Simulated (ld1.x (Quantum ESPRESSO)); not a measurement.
# Ruthenium: generating and testing a TM potential, part 2 of 2

Task: generate the file, and judge it by its errors in other configurations, its logarithmic derivatives, its ghosts and its cutoff.

ld1.x (Quantum ESPRESSO) 7.5; PBE, fully relativistic. Earlier steps stand in the parts before.

**3. Configuration tests**

Input file Ru.test.in:

```
 &input
   title='Ru', zed=44., rel=2, dft='PBE', iswitch=2,
   config='[Kr] 4d7 5s1 5p0', rel_dist='average'
 /
 &test
   file_pseudo='Ru.UPF', nconf=8,
   configts(1)='4s2 4p6 4d7 5s1 5p0',
   configts(2)='4s2 4p6 4d7 5s0 5p0',
   configts(3)='4s2 4p6 4d6 5s0 5p0',
   configts(4)='4s2 4p6 4d5 5s0 5p0',
   configts(5)='4s2 4p6 4d7.5 5s0.5 5p0',
   configts(6)='4s2 4p6 4d6 5s1 5p0',
   configts(7)='4s2 4p6 4d7 5s0.5 5p0',
   configts(8)='4s2 4p6 4d6 5s2 5p0'
 /
```

Started as:

```sh
$ ld1.x < Ru.test.in > Ru.test.out
```

Ru.test.out, the pseudopotential blocks:

```text
     ---------------------- Testing the pseudopotential ----------------------

     Ru
     dirac relativistic calculation

     atomic number is 44.00   valence charge is 16.00
     dft =PBE   lsd =0 sic =0 latt =0  beta=0.20 tr2=1.0E-14
     mesh =1233 r(mesh) = 101.06970 xmin = -7.00 dx = 0.01250

     n l  j  nl             e AE (Ry)       e PS (Ry)    De AE-PS (Ry)
     1 0 0.5 4S   1( 2.00)       -5.61015       -5.61017        0.00002
     2 1 0.5 4P   1( 2.00)       -3.58036       -3.58036       -0.00000
     2 1 1.5 4P   1( 4.00)       -3.33203       -3.33203        0.00000
     3 2 1.5 4D   1( 2.80)       -0.39674       -0.39672       -0.00002
     3 2 2.5 4D   1( 4.20)       -0.37309       -0.37311        0.00001
     2 0 0.5 5S   1( 1.00)       -0.31161       -0.33417        0.02256  !
     3 1 0.5 5P   1( 0.00)       -0.07229       -0.07748        0.00520  !
     3 1 1.5 5P   1( 0.00)       -0.06480       -0.07172        0.00692  !

     eps = 6.1E-15  iter = 21

     Etot =   -9063.085871 Ry,   -4531.542936 Ha, -123309.565114 eV
     Etotps =  -190.107949 Ry,     -95.053975 Ha,   -2586.550420 eV

     Ekin =      65.459606 Ry,      32.729803 Ha,     890.623311 eV
     Encl =    -391.221421 Ry,    -195.610710 Ha,   -5322.838596 eV
     Ehrt =     161.360718 Ry,      80.680359 Ha,    2195.424418 eV
     Ecxc =     -19.819218 Ry,      -9.909609 Ha,    -269.654202 eV
     Epseu=      -5.887635 Ry,      -2.943817 Ha,     -80.105351 eV

     ---------------------- End of pseudopotential test ----------------------

     ---------------------- Testing the pseudopotential ----------------------

     Ru
     [...]
     n l  j  nl             e AE (Ry)       e PS (Ry)    De AE-PS (Ry)
     1 0 0.5 4S   1( 2.00)       -6.15407       -6.17178        0.01771  !
     2 1 0.5 4P   1( 2.00)       -4.12637       -4.14353        0.01717  !
     2 1 1.5 4P   1( 4.00)       -3.87872       -3.89560        0.01688  !
     3 2 1.5 4D   1( 2.80)       -0.93661       -0.95064        0.01404  !
     3 2 2.5 4D   1( 4.20)       -0.91220       -0.92616        0.01395  !
     2 0 0.5 5S   1( 0.00)       -0.77136       -0.80940        0.03804  !
     3 1 0.5 5P   1( 0.00)       -0.46045       -0.47846        0.01800  !
     3 1 1.5 5P   1( 0.00)       -0.44503       -0.46767        0.02264  !

     eps = 5.6E-15  iter = 24

     Etot =   -9062.549810 Ry,   -4531.274905 Ha, -123302.271622 eV
     Etotps =  -189.541797 Ry,     -94.770898 Ha,   -2578.847519 eV
     dEtot_ae =       0.536062 Ry
     dEtot_ps =       0.566153 Ry,   Delta E=      -0.030091 Ry

     [...]
     ---------------------- End of pseudopotential test ----------------------

     ---------------------- Testing the pseudopotential ----------------------

     Ru
     [...]
     n l  j  nl             e AE (Ry)       e PS (Ry)    De AE-PS (Ry)
     1 0 0.5 4S   1( 2.00)       -7.08966       -7.10751        0.01786  !
     2 1 0.5 4P   1( 2.00)       -5.05168       -5.06968        0.01800  !
     2 1 1.5 4P   1( 4.00)       -4.80048       -4.81842        0.01795  !
     3 2 1.5 4D   1( 2.40)       -1.79024       -1.80651        0.01627  !
     3 2 2.5 4D   1( 3.60)       -1.76284       -1.77908        0.01625  !
     2 0 0.5 5S   1( 0.00)       -1.40107       -1.45594        0.05487  !
     3 1 0.5 5P   1( 0.00)       -1.00669       -1.03888        0.03219  !
     3 1 1.5 5P   1( 0.00)       -0.98110       -1.02515        0.04405  !

     eps = 7.7E-15  iter = 18

     Etot =   -9061.213168 Ry,   -4530.606584 Ha, -123284.085683 eV
     Etotps =  -188.189856 Ry,     -94.094928 Ha,   -2560.453436 eV
     dEtot_ae =       1.872704 Ry
     dEtot_ps =       1.918093 Ry,   Delta E=      -0.045389 Ry

     [...]
     ---------------------- End of pseudopotential test ----------------------

     ---------------------- Testing the pseudopotential ----------------------

     Ru
     [...]
     n l  j  nl             e AE (Ry)       e PS (Ry)    De AE-PS (Ry)
     1 0 0.5 4S   1( 2.00)       -8.16017       -8.17479        0.01462  !
     2 1 0.5 4P   1( 2.00)       -6.10676       -6.12281        0.01605  !
     2 1 1.5 4P   1( 4.00)       -5.85020       -5.86662        0.01642  !
     3 2 1.5 4D   1( 2.00)       -2.76311       -2.77943        0.01632  !
     3 2 2.5 4D   1( 3.00)       -2.73260       -2.74902        0.01642  !
     2 0 0.5 5S   1( 0.00)       -2.11250       -2.18794        0.07544  !
     3 1 0.5 5P   1( 0.00)       -1.64361       -1.69494        0.05133  !
     3 1 1.5 5P   1( 0.00)       -1.60767       -1.68385        0.07619  !

     eps = 8.3E-15  iter = 16

     Etot =   -9058.962672 Ry,   -4529.481336 Ha, -123253.466128 eV
     Etotps =  -185.922853 Ry,     -92.961427 Ha,   -2529.609283 eV
     dEtot_ae =       4.123199 Ry
     dEtot_ps =       4.185096 Ry,   Delta E=      -0.061897 Ry

     [...]
     ---------------------- End of pseudopotential test ----------------------

     ---------------------- Testing the pseudopotential ----------------------

     Ru
     [...]
     n l  j  nl             e AE (Ry)       e PS (Ry)    De AE-PS (Ry)
     1 0 0.5 4S   1( 2.00)       -5.50224       -5.50996        0.00772  !
     2 1 0.5 4P   1( 2.00)       -3.47607       -3.48336        0.00729  !
     2 1 1.5 4P   1( 4.00)       -3.22898       -3.23606        0.00708  !
     3 2 1.5 4D   1( 3.00)       -0.31633       -0.32161        0.00528  !
     3 2 2.5 4D   1( 4.50)       -0.29373       -0.29898        0.00524  !
     2 0 0.5 5S   1( 0.50)       -0.27927       -0.30252        0.02325  !
     3 1 0.5 5P   1( 0.00)       -0.05640       -0.06230        0.00589  !
     3 1 1.5 5P   1( 0.00)       -0.05016       -0.05726        0.00710  !

     eps = 1.0E-14  iter = 21

     Etot =   -9063.109236 Ry,   -4531.554618 Ha, -123309.883011 eV
     Etotps =  -190.121220 Ry,     -95.060610 Ha,   -2586.730970 eV
     dEtot_ae =      -0.023365 Ry
     dEtot_ps =      -0.013270 Ry,   Delta E=      -0.010095 Ry

     [...]
     ---------------------- End of pseudopotential test ----------------------

     ---------------------- Testing the pseudopotential ----------------------

     Ru
     [...]
     n l  j  nl             e AE (Ry)       e PS (Ry)    De AE-PS (Ry)
     1 0 0.5 4S   1( 2.00)       -6.43122       -6.42763       -0.00359
     2 1 0.5 4P   1( 2.00)       -4.39320       -4.39046       -0.00275
     2 1 1.5 4P   1( 4.00)       -4.14202       -4.13963       -0.00239
     3 2 1.5 4D   1( 2.40)       -1.14785       -1.14753       -0.00032
     3 2 2.5 4D   1( 3.60)       -1.12135       -1.12114       -0.00021
     2 0 0.5 5S   1( 1.00)       -0.86526       -0.90160        0.03634  !
     3 1 0.5 5P   1( 0.00)       -0.52706       -0.54289        0.01583  !
     3 1 1.5 5P   1( 0.00)       -0.50894       -0.53165        0.02271  !

     eps = 1.9E-15  iter = 22

     Etot =   -9062.342606 Ry,   -4531.171303 Ha, -123299.452467 eV
     Etotps =  -189.364531 Ry,     -94.682266 Ha,   -2576.435700 eV
     dEtot_ae =       0.743266 Ry
     dEtot_ps =       0.743418 Ry,   Delta E=      -0.000152 Ry

     [...]
     ---------------------- End of pseudopotential test ----------------------

     ---------------------- Testing the pseudopotential ----------------------

     Ru
     [...]
     n l  j  nl             e AE (Ry)       e PS (Ry)    De AE-PS (Ry)
     1 0 0.5 4S   1( 2.00)       -5.86968       -5.87805        0.00837  !
     2 1 0.5 4P   1( 2.00)       -3.84100       -3.84913        0.00813  !
     2 1 1.5 4P   1( 4.00)       -3.59303       -3.60104        0.00801  !
     3 2 1.5 4D   1( 2.80)       -0.65542       -0.66215        0.00673  !
     3 2 2.5 4D   1( 4.20)       -0.63143       -0.63814        0.00671  !
     2 0 0.5 5S   1( 0.50)       -0.53335       -0.56335        0.03000  !
     3 1 0.5 5P   1( 0.00)       -0.25613       -0.26723        0.01110  !
     3 1 1.5 5P   1( 0.00)       -0.24459       -0.25875        0.01416  !

     eps = 8.6E-15  iter = 20

     Etot =   -9062.875389 Ry,   -4531.437694 Ha, -123306.701353 eV
     Etotps =  -189.884344 Ry,     -94.942172 Ha,   -2583.508119 eV
     dEtot_ae =       0.210483 Ry
     dEtot_ps =       0.223605 Ry,   Delta E=      -0.013122 Ry

     [...]
     ---------------------- End of pseudopotential test ----------------------

     ---------------------- Testing the pseudopotential ----------------------

     Ru
     [...]
     n l  j  nl             e AE (Ry)       e PS (Ry)    De AE-PS (Ry)
     1 0 0.5 4S   1( 2.00)       -5.85509       -5.83465       -0.02044  !
     2 1 0.5 4P   1( 2.00)       -3.81614       -3.79695       -0.01919  !
     2 1 1.5 4P   1( 4.00)       -3.56466       -3.54607       -0.01859  !
     3 2 1.5 4D   1( 2.40)       -0.57928       -0.56536       -0.01393  !
     3 2 2.5 4D   1( 3.60)       -0.55346       -0.53975       -0.01371  !
     2 0 0.5 5S   1( 2.00)       -0.38125       -0.40244        0.02119  !
     3 1 0.5 5P   1( 0.00)       -0.10719       -0.11108        0.00389
     3 1 1.5 5P   1( 0.00)       -0.09678       -0.10393        0.00715  !

     eps = 6.7E-15  iter = 22

     Etot =   -9062.960873 Ry,   -4531.480437 Ha, -123307.864425 eV
     Etotps =  -190.011344 Ry,     -95.005672 Ha,   -2585.236032 eV
     dEtot_ae =       0.124998 Ry
     dEtot_ps =       0.096606 Ry,   Delta E=       0.028393 Ry

     [...]
     ---------------------- End of pseudopotential test ----------------------
```

The tests as a table, with energies relative to 4s2 4p6 4d7 5s1 5p0. The frozen-core shift comes from a second all-electron run, not shown, with the core orbitals held at their reference shape; it is that run's ΔE less the relaxed one.

| valence configuration | charge | ΔE all-electron (eV) | error AE − PS (meV) | frozen-core shift (meV) |
| --- | --- | --- | --- | --- |
| 4s2 4p6 4d7 5s0 5p0 | +1 | 7.293 | -409 | 0.0 |
| 4s2 4p6 4d6 5s0 5p0 | +2 | 25.479 | -618 | 0.0 |
| 4s2 4p6 4d5 5s0 5p0 | +3 | 56.099 | -842 | +1.0 |
| 4s2 4p6 4d7.5 5s0.5 5p0 | 0 | -0.318 | -137 | 0.0 |
| 4s2 4p6 4d6 5s1 5p0 | +1 | 10.113 | -2.1 | 0.0 |
| 4s2 4p6 4d7 5s0.5 5p0 | +0.5 | 2.864 | -179 | 0.0 |
| 4s2 4p6 4d6 5s2 5p0 | 0 | 1.701 | +386 | 0.0 |

**4. Scattering by logarithmic derivatives**

Taken from the files of the generation run. The phase is arctan(r·u′/u) with u = r·R, unwrapped, with energies in Ry. A pole is an energy at which the radial function vanishes at the test radius. The pseudo phase is shifted by a multiple of π to meet the all-electron one at the reference energy. Levels narrower than the energy grid can be missing from the poles. The last column is the largest difference on the grid between −1 and +1 Ry.

```tsv
channel	radius (bohr)	reference (Ry)	poles AE	poles PS	window around the reference with phases within 0.05 rad (Ry)	largest difference near zero (rad)
s	1.96	-5.61	-5.33	-5.33	below -0.4	0.303
p1/2	1.96	-3.58	-3.12	-3.12	below 0.6	0.068
p3/2	1.96	-3.33	-2.80	-2.81	below 0.3	0.100
d3/2	1.96	-0.40	0.93	0.91	below 3.7	0.003
d5/2	1.96	-0.37	0.99	0.96	below 3.6	0.004
```

Phases (rad) along the scan:

| E (Ry) | s AE | s PS | p1/2 AE | p1/2 PS |
| --- | --- | --- | --- | --- |
| -8.00 | 1.338 | 1.337 | 1.362 | 1.362 |
| -7.52 | 1.317 | 1.316 | 1.352 | 1.351 |
| -7.04 | 1.283 | 1.282 | 1.339 | 1.338 |
| -6.56 | 1.213 | 1.212 | 1.323 | 1.322 |
| -6.08 | 0.916 | 0.913 | 1.301 | 1.300 |
| -5.60 | -1.343 | -1.343 | 1.271 | 1.270 |
| -5.12 | -1.639 | -1.640 | 1.220 | 1.219 |
| -4.64 | -1.713 | -1.715 | 1.115 | 1.113 |
| -4.16 | -1.754 | -1.756 | 0.723 | 0.717 |
| -3.68 | -1.784 | -1.787 | -1.090 | -1.090 |
| -3.20 | -1.812 | -1.816 | -1.542 | -1.542 |
| -2.72 | -1.841 | -1.847 | -1.659 | -1.661 |
| -2.24 | -1.874 | -1.882 | -1.720 | -1.723 |
| -1.76 | -1.912 | -1.924 | -1.763 | -1.768 |
| -1.28 | -1.961 | -1.980 | -1.802 | -1.809 |
| -0.80 | -2.025 | -2.057 | -1.840 | -1.851 |
| -0.32 | -2.117 | -2.173 | -1.883 | -1.901 |
| 0.16 | -2.256 | -2.364 | -1.935 | -1.964 |
| 0.64 | -2.483 | -2.702 | -2.003 | -2.053 |
| 1.12 | -2.862 | -3.247 | -2.098 | -2.191 |
| 1.60 | -3.385 | -3.794 | -2.243 | -2.432 |
| 2.08 | -3.844 | -4.136 | -2.482 | -2.878 |
| 2.56 | -4.131 | -4.329 | -2.883 | -3.515 |
| 3.04 | -4.303 | -4.446 | -3.422 | -4.000 |
| 3.52 | -4.412 | -4.524 | -3.873 | -4.265 |
| 4.00 | -4.487 | -4.580 | -4.148 | -4.414 |
| 4.48 | -4.541 | -4.623 | -4.312 | -4.507 |
| 4.96 | -4.582 | -4.658 | -4.416 | -4.572 |

**5. Plane-wave convergence, by spherical Bessel functions**

This step uses the generator's waves and projectors in a separate script. Basis: spherical Bessel functions vanishing at 20 bohr, q² up to the cutoff; potential fixed at the reference.

All-electron valence levels (Ry): 4p1/2 -3.5804, 5p1/2 -0.0723, 4p3/2 -3.3320, 5p3/2 -0.0648, 4d3/2 -0.3967, 4d5/2 -0.3731, 4s -5.6101, 5s -0.3116. The lowest levels of each channel (Ry) by cutoff; the last column sums, over occupied levels, occupation times the distance from the level at 400 Ry. A positive value at high cutoff is not a bound level.

| cutoff (Ry) | p1/2 #1 | p1/2 #2 | p3/2 #1 | p3/2 #2 | d3/2 #1 | d5/2 #1 | s #1 | s #2 | f #1 | Σ f·Δε (mRy) |
| --- | --- | --- | --- | --- | --- | --- | --- | --- | --- | --- |
| 8 | -2.4156 | -0.0320 | -2.3373 | -0.0306 | 0.0406 | 0.0407 | -5.1678 | -0.2874 | 0.1082 | 10176.2 |
| 18 | -3.4801 | -0.0667 | -3.2635 | -0.0611 | -0.1884 | -0.1803 | -5.2925 | -0.3050 | 0.1082 | 2506.2 |
| 40 | -3.5793 | -0.0761 | -3.3309 | -0.0697 | -0.3846 | -0.3622 | -5.5869 | -0.3284 | 0.1082 | 112.9 |
| 60 | -3.5798 | -0.0762 | -3.3314 | -0.0704 | -0.3939 | -0.3703 | -5.5931 | -0.3297 | 0.1082 | 36.2 |
| 90 | -3.5798 | -0.0763 | -3.3314 | -0.0705 | -0.3940 | -0.3704 | -5.6084 | -0.3306 | 0.1082 | 3.7 |
| 110 | -3.5798 | -0.0764 | -3.3314 | -0.0707 | -0.3941 | -0.3704 | -5.6092 | -0.3308 | 0.1082 | 1.7 |
| 140 | -3.5798 | -0.0764 | -3.3314 | -0.0707 | -0.3941 | -0.3704 | -5.6096 | -0.3308 | 0.1082 | 0.7 |
| 180 | -3.5798 | -0.0764 | -3.3314 | -0.0707 | -0.3941 | -0.3704 | -5.6099 | -0.3308 | 0.1082 | 0.1 |
| 400 | -3.5798 | -0.0764 | -3.3314 | -0.0707 | -0.3941 | -0.3704 | -5.6100 | -0.3308 | 0.1082 | 0.0 |

The sum stays within 10 mRy from 90 Ry and within 1 mRy from 140 Ry. The sum leaves out empty levels, which can need more. Ghost test: no level below the all-electron spectrum of its channel (p1/2, p3/2, d3/2, d5/2, s, f tested).

**6. Summary of results**

This closing draws on all 2 parts.

| quantity | value |
| --- | --- |
| cutoffs for 10 and 1 mRy, occupied levels | 90 Ry and 140 Ry |
| bound ghosts | none found |
| largest miss of a reference level | 307 meV (5s) |
| largest test error (AE − PS) | -842 meV, for 4s2 4p6 4d5 5s0 5p0 |
| largest phase difference near zero energy, channels read | 0.303 rad |

Already in the reference configuration the 5s level is off by 307 meV; it has no partial wave or projector of its own. The worst unpolarised test, 4s2 4p6 4d5 5s0 5p0, is off by 842 meV on 56.1 eV; by total energies transferability rates as poor. That test lies far up in energy; among those under 40 eV, nearer to bonding, the largest error is 618 meV. Freezing the core alone would shift it much less, so the error comes from the pseudisation. It counts as hard, with 90 Ry needed at the looser tolerance. The slowest occupied level is 4s: taken alone it needs 100 Ry to come within 1 mRy, against 70 Ry for 5s. The Bessel-basis test finds no level below the valence levels. Of the channels read, s scatters worst near zero energy, by up to 0.30 rad. All of this concerns the isolated atom, not yet a solid.

The calculation behind this took 2.6 s on one thread (processor not recorded).
